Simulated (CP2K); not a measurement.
# C2H4O2Si (SMILES C=C1O[SiH2]O1): levels of theory compared, part 2 of 2

CP2K 2026.2. The steps go on from the part before.

### 4 A single-point energy at PBE0/TZV2P-MOLOPT-PBE0-GTH (core potential) (run 3)

File qs.inp:

```
&GLOBAL
  PROJECT qs
  RUN_TYPE ENERGY
  PRINT_LEVEL MEDIUM
&END

&FORCE_EVAL
  METHOD Quickstep
  &DFT
    BASIS_SET_FILE_NAME BASIS_MOLOPT_UZH
    BASIS_SET_FILE_NAME BASIS_ADMM_UZH
    POTENTIAL_FILE_NAME POTENTIAL_UZH
    CHARGE 0
    MULTIPLICITY 1
    ! Quickstep
    &QS
      METHOD GPW
      EPS_DEFAULT 1.0E-10
    &END
    &MGRID
      CUTOFF 400
      REL_CUTOFF 50
      NGRIDS 4
    &END
    &POISSON
      PERIODIC NONE
      POISSON_SOLVER MULTIPOLE
    &END
    ! self-consistent field
    &SCF
      SCF_GUESS ATOMIC
      EPS_SCF 1.0E-06
      MAX_SCF 50
      &OT ON
        MINIMIZER DIIS
        PRECONDITIONER FULL_ALL
      &END
      &OUTER_SCF
        EPS_SCF 1.0E-06
        MAX_SCF 5
      &END
    &END
    ! functional
    &XC
      &XC_FUNCTIONAL
        &PBE
          SCALE_X 0.75
          SCALE_C 1.0
        &END
      &END
      ! exact exchange
      &HF
        FRACTION 0.25
        &SCREENING
          EPS_SCHWARZ 1.0E-09
          SCREEN_ON_INITIAL_P F
        &END
        &INTERACTION_POTENTIAL
          POTENTIAL_TYPE COULOMB
        &END
        &MEMORY
          MAX_MEMORY 1050
        &END
      &END
    &END
    &AUXILIARY_DENSITY_MATRIX_METHOD
      ADMM_TYPE ADMMS
      EXCH_CORRECTION_FUNC PBEX
    &END
    ! extra output
    &PRINT
      &MOMENTS
        PERIODIC F
        REFERENCE COM
        MAX_MOMENT 1
      &END
      &MO_CUBES
        NLUMO 3
        NHOMO -1
        WRITE_CUBE F
      &END
      &HIRSHFELD OFF
      &END
    &END
  &END
  &SUBSYS
    &CELL
      ABC [angstrom] 9.8 11.3 11.1
      PERIODIC NONE
    &END
    &COORD
      C      0.527300     1.358500    -1.129600
      C      0.157300     0.383100    -0.322900
      O     -0.585200     0.473600     0.838200
      Si    -0.440000    -1.190500     0.978300
      O      0.421700    -0.967300    -0.442100
      H      0.243100     2.374800    -0.904500
      H      1.111300     1.132600    -2.008400
      H     -1.701100    -1.949600     0.840800
      H      0.354100    -1.661500     2.132900
    &END
    &TOPOLOGY
      &CENTER_COORDINATES
      &END
    &END
    &KIND C
      BASIS_SET ORB TZV2P-MOLOPT-PBE0-GTH-q4
      BASIS_SET AUX_FIT admm-tzp-q4
      POTENTIAL GTH-PBE0-q4
    &END
    &KIND O
      BASIS_SET ORB TZV2P-MOLOPT-PBE0-GTH-q6
      BASIS_SET AUX_FIT admm-tzp-q6
      POTENTIAL GTH-PBE0-q6
    &END
    &KIND Si
      BASIS_SET ORB TZV2P-MOLOPT-PBE0-GTH-q4
      BASIS_SET AUX_FIT admm-tzp-q4
      POTENTIAL GTH-PBE0-q4
    &END
    &KIND H
      BASIS_SET ORB TZV2P-MOLOPT-PBE0-GTH-q1
      BASIS_SET AUX_FIT admm-tzp-q1
      POTENTIAL GTH-PBE0-q1
    &END
  &END
&END
```

Started as:

```
$ OMP_NUM_THREADS=1 cp2k.psmp qs.inp > qs.out
```

The log of the run, cut to the lines that bear on the results:

```text
CP2K| version string:                                       CP2K version 2026.2
[...]
 GLOBAL| Method name                                                        CP2K
[...]
 GLOBAL| Run type                                                         ENERGY
[...]
 DFT| Spin restricted Kohn-Sham (RKS) calculation                            RKS
 DFT| Multiplicity                                                             1
[...]
 DFT| Charge                                                                   0
[...]
 FUNCTIONAL| PBE:
 QS| Method:                                                                 GPW
[...]
 QS| Density cutoff [a.u.]:                                                200.0
[...]
 QS| Relative density cutoff [a.u.]:                                        25.0
[...]
                             - Atoms:                                          9
[...]
                             - Spherical basis functions:                    201
[...]
 Number of electrons:                                                         28
[...]
     1 OT DIIS     0.15E+00    4.6     0.11866443       -46.5741832453 -4.66E+01
[...]
    39 OT DIIS     0.15E+00    3.3     0.00000093       -49.7106921758 -2.74E-10
  *** SCF run converged in    39 steps ***
[...]
  Overlap energy of the core charge distribution:               0.00000241696127
  Self energy of the core charge distribution:               -124.61299330777028
  Core Hamiltonian energy:                                     36.20700670371404
  Hartree energy:                                              51.84214954412636
  Exchange-correlation energy:                                -10.12645940161590
  Hartree-Fock Exchange energy:                                -3.02039813125508
  Total energy:                                               -49.71069217583960
[...]
                     Mulliken Population Analysis
 #  Atom  Element  Kind  Atomic population                           Net charge
       1     C        1          4.190081                             -0.190081
       2     C        1          3.772620                              0.227380
       3     O        2          6.402643                             -0.402643
[...]
  Dipole moment [Debye]
    X= -0.5888961E+00 Y= -0.1535783E+01 Z=  0.1272741E+01  Total=      2.0797355
[...]
 HOMO - LUMO gap [eV] :    5.767814
 ENERGY| Total FORCE_EVAL ( QS ) energy [hartree]            -49.710692175839604
[...]
```

Run time: 2 min. Hardware: 1 thread of Arm Neoverse V2, shared host; peak memory 1.1 GiB.

### 5 A single-point energy at revPBE-D3(BJ)/TZV2P-MOLOPT-PBE-GTH (core potential) (run 4)

File calc.inp:

```
&GLOBAL
    PROJECT_NAME calc
    RUN_TYPE ENERGY
    PRINT_LEVEL MEDIUM
&END GLOBAL
&FORCE_EVAL
    METHOD Quickstep
    &DFT
        BASIS_SET_FILE_NAME BASIS_MOLOPT_UZH
        POTENTIAL_FILE_NAME POTENTIAL_UZH
        &QS
            METHOD GPW
            EPS_DEFAULT 1.0E-10
        &END QS
        &MGRID
            CUTOFF 400
            REL_CUTOFF 50
            NGRIDS 4
        &END MGRID
        &POISSON
            PERIODIC NONE
            POISSON_SOLVER MULTIPOLE
        &END POISSON
        &SCF
            SCF_GUESS ATOMIC
            EPS_SCF 1.0E-06
            MAX_SCF 50
            &OT
                MINIMIZER DIIS
                PRECONDITIONER FULL_ALL
            &END OT
            &OUTER_SCF
                EPS_SCF 1.0E-06
                MAX_SCF 8
            &END OUTER_SCF
        &END SCF
        &XC
            &XC_FUNCTIONAL
                &PBE
                    PARAMETRIZATION REVPBE
                &END PBE
            &END XC_FUNCTIONAL
            &VDW_POTENTIAL
                POTENTIAL_TYPE PAIR_POTENTIAL
                &PAIR_POTENTIAL
                    TYPE DFTD3(BJ)
                    PARAMETER_FILE_NAME dftd3.dat
                    REFERENCE_FUNCTIONAL revPBE
                    R_CUTOFF 15
                &END PAIR_POTENTIAL
            &END VDW_POTENTIAL
        &END XC
        &PRINT
            &MOMENTS
                PERIODIC F
                REFERENCE COM
                MAX_MOMENT 1
            &END MOMENTS
            &MO_CUBES
                NLUMO 5
                NHOMO -1
                WRITE_CUBE F
            &END MO_CUBES
            &HIRSHFELD OFF
            &END HIRSHFELD
        &END PRINT
    &END DFT
    &SUBSYS
        &CELL
            ABC 9.8 11.3 11.1
            PERIODIC NONE
        &END CELL
        &COORD
            C      0.527300     1.358500    -1.129600
            C      0.157300     0.383100    -0.322900
            O     -0.585200     0.473600     0.838200
            Si    -0.440000    -1.190500     0.978300
            O      0.421700    -0.967300    -0.442100
            H      0.243100     2.374800    -0.904500
            H      1.111300     1.132600    -2.008400
            H     -1.701100    -1.949600     0.840800
            H      0.354100    -1.661500     2.132900
        &END COORD
        &TOPOLOGY
            &CENTER_COORDINATES
            &END CENTER_COORDINATES
        &END TOPOLOGY
        &KIND C
            BASIS_SET TZV2P-MOLOPT-PBE-GTH-q4
            POTENTIAL GTH-PBE-q4
        &END KIND
        &KIND O
            BASIS_SET TZV2P-MOLOPT-PBE-GTH-q6
            POTENTIAL GTH-PBE-q6
        &END KIND
        &KIND Si
            BASIS_SET TZV2P-MOLOPT-PBE-GTH-q4
            POTENTIAL GTH-PBE-q4
        &END KIND
        &KIND H
            BASIS_SET TZV2P-MOLOPT-PBE-GTH-q1
            POTENTIAL GTH-PBE-q1
        &END KIND
    &END SUBSYS
&END FORCE_EVAL
```

Started as:

```
$ OMP_NUM_THREADS=1 cp2k.psmp -i calc.inp -o calc.out
```

The log of the run, cut to the lines that bear on the results:

```text
CP2K| version string:                                       CP2K version 2026.2
[...]
 GLOBAL| Method name                                                        CP2K
[...]
 GLOBAL| Run type                                                         ENERGY
[...]
 DFT| Spin restricted Kohn-Sham (RKS) calculation                            RKS
 DFT| Multiplicity                                                             1
[...]
 DFT| Charge                                                                   0
[...]
 FUNCTIONAL| PBE:
[...]
 QS| Method:                                                                 GPW
[...]
 QS| Density cutoff [a.u.]:                                                200.0
[...]
 QS| Relative density cutoff [a.u.]:                                        25.0
[...]
                             - Atoms:                                          9
[...]
                             - Spherical basis functions:                    201
[...]
 Number of electrons:                                                         28
[...]
     1 OT DIIS     0.15E+00    1.5     0.13079561       -46.8549830315 -4.69E+01
[...]
    37 OT DIIS     0.15E+00    1.5     0.00000090       -49.8051070214 -2.42E-10
  *** SCF run converged in    37 steps ***
[...]
  Overlap energy of the core charge distribution:               0.00000214264231
  Self energy of the core charge distribution:               -125.63037847985677
  Core Hamiltonian energy:                                     36.51201431932638
  Hartree energy:                                              52.59688552022282
  Exchange-correlation energy:                                -13.26788607101638
  Dispersion energy:                                           -0.01574445272198
  Total energy:                                               -49.80510702140361
[...]
                     Mulliken Population Analysis
 #  Atom  Element  Kind  Atomic population                           Net charge
       1     C        1          4.046971                             -0.046971
       2     C        1          3.388232                              0.611768
       3     O        2          6.569986                             -0.569986
[...]
  Dipole moment [Debye]
    X= -0.5613290E+00 Y= -0.1462948E+01 Z=  0.1212541E+01  Total=      1.9813036
[...]
 HOMO - LUMO gap [eV] :    3.638905
 ENERGY| Total FORCE_EVAL ( QS ) energy [hartree]            -49.805107021403614
[...]
```

Wall time 59 s (1 thread of Arm Neoverse V2, shared host); peak memory 0.9 GiB.

### 6 All runs side by side

```csv
run,level,core potential,scheme,energy (Eh),dipole moment (D),HOMO energy (eV),LUMO energy (eV),wall time
1,B3LYP/6-31G* (spherical functions),none,GAPW,-518.564064,2.01,-6.09,-0.77,26 s
2,PBE/TZV2P-MOLOPT-PBE-GTH (core potential),GTH-PBE,GPW,-49.726534,1.99,-5.44,-1.85,44 s
3,PBE0/TZV2P-MOLOPT-PBE0-GTH (core potential),GTH-PBE0,GPW,-49.710692,2.08,-6.64,-0.87,2 min
4,revPBE-D3(BJ)/TZV2P-MOLOPT-PBE-GTH (core potential),GTH-PBE,GPW,-49.805107,1.98,-5.39,-1.75,59 s
```

### 7 Outcome

What follows sums up all 2 parts.

| quantity | value |
| --- | --- |
| run 4: total energy | -49.80511 Eh |
| run 4: dipole moment | 1.98 D |
| run 4: HOMO energy | -5.39 eV |
| run 4: LUMO energy | -1.75 eV |
| run 4: HOMO–LUMO gap | 3.64 eV |
| run 4: dispersion energy | -41.34 kJ/mol |

**Reading.** The dipole moment (its size) runs from 1.98 D (revPBE-D3(BJ)/TZV2P-MOLOPT-PBE-GTH) to 2.08 D (PBE0/TZV2P-MOLOPT-PBE0-GTH). The two ends differ in method and basis. The HOMO–LUMO gap runs from 3.60 eV (PBE/TZV2P-MOLOPT-PBE-GTH) to 5.77 eV (PBE0/TZV2P-MOLOPT-PBE0-GTH). Totals of different functionals can't be ranked against each other. Some runs of one species differ in core potentials or relativity; totals across that change don't compare. All runs together took 4.2 min, the longest 2 min.
